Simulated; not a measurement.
# NiS2 (Vaesite): the cost of one run

Method: DFT PBE+U (U_eff = 6.2 eV on Ni 3d), scalar-relativistic, plane waves, PAW.

## 1. Starting point

Symmetry: Pa-3, No. 205, cubic system. Conventional cell: a = 5.841 Å, b = 5.841 Å, c = 5.841 Å, α = 90.00°, β = 90.00°, γ = 90.00°. Ni (site symmetry -3) has 6 S at 2.47 Å as nearest neighbours. S (site symmetry 3) is surrounded by 1 S at 2.09 Å and 3 Ni at 2.47 Å.

Structure file:

```
CELL_PARAMETERS angstrom
5.84093 0.00000 0.00000
0.00000 5.84093 0.00000
0.00000 0.00000 5.84093
ATOMIC_POSITIONS crystal
Ni 0.00000 0.00000 0.00000
Ni 0.50000 0.00000 0.50000
Ni 0.50000 0.50000 0.00000
Ni 0.00000 0.50000 0.50000
S 0.39679 0.39679 0.39679
S 0.10321 0.60321 0.89679
S 0.89679 0.10321 0.60321
S 0.60321 0.89679 0.10321
S 0.60321 0.60321 0.60321
S 0.89679 0.39679 0.10321
S 0.10321 0.89679 0.39679
S 0.39679 0.10321 0.89679
```

This cell comes from an earlier session at PBE+U (U_eff = 6.2 eV on Ni 3d): 16.606 Å³/atom at 0.00 GPa, on a 4×4×4 mesh.

## 2. Coarse mesh, to find the state of the open shells

Input file input.yaml:

```yaml
crystal:
  lattice:
    - [5.840933341, 0.0, 0.0]
    - [0.0, 5.840933341, 0.0]
    - [0.0, 0.0, 5.840933341]
  atoms:
    - { symbol: Ni, position: [0.0, 0.0, 0.0], spin: 4.0 }
    - { symbol: Ni, position: [0.5, 0.0, 0.5], spin: 4.0 }
    - { symbol: Ni, position: [0.5, 0.5, 0.0], spin: 4.0 }
    - { symbol: Ni, position: [0.0, 0.5, 0.5], spin: -4.0 }
    - { symbol: S, position: [0.3967936148, 0.3967936148, 0.3967936148] }
    - { symbol: S, position: [0.1032063852, 0.6032063852, 0.8967936148] }
    - { symbol: S, position: [0.8967936148, 0.1032063852, 0.6032063852] }
    - { symbol: S, position: [0.6032063852, 0.8967936148, 0.1032063852] }
    - { symbol: S, position: [0.6032063852, 0.6032063852, 0.6032063852] }
    - { symbol: S, position: [0.8967936148, 0.3967936148, 0.1032063852] }
    - { symbol: S, position: [0.1032063852, 0.8967936148, 0.3967936148] }
    - { symbol: S, position: [0.3967936148, 0.1032063852, 0.8967936148] }
basis:
  ecutwfc: 420
  ecutrho_ratio: 4
kpoints:
  mp_grid: { grid: [3, 3, 3] }
hamiltonian:
  xc: pbe
  hubbard: { sites: [{ species: Ni, l: d, u_eff: 6.2 }] }
scf:
  occupations: { method: gaussian, width: 0.05 }
output:
  forces: true
  stress: true
  eigenvalues: true
  populations: true
  hubbard: { sites: [{ species: Ni, l: d }] }
magnetization:
  spin_polarized: true
```

Launch:

```bash
$ dft run input.yaml --threads 8 --pin off --max-ram 22528MiB --backend cpu --events-out ev --progress --plain --runs-dir out
```

What time and memory should one allow on 8 threads of Arm Neoverse V1, shared host?

About 21 s, with a peak of 1.9 GiB.
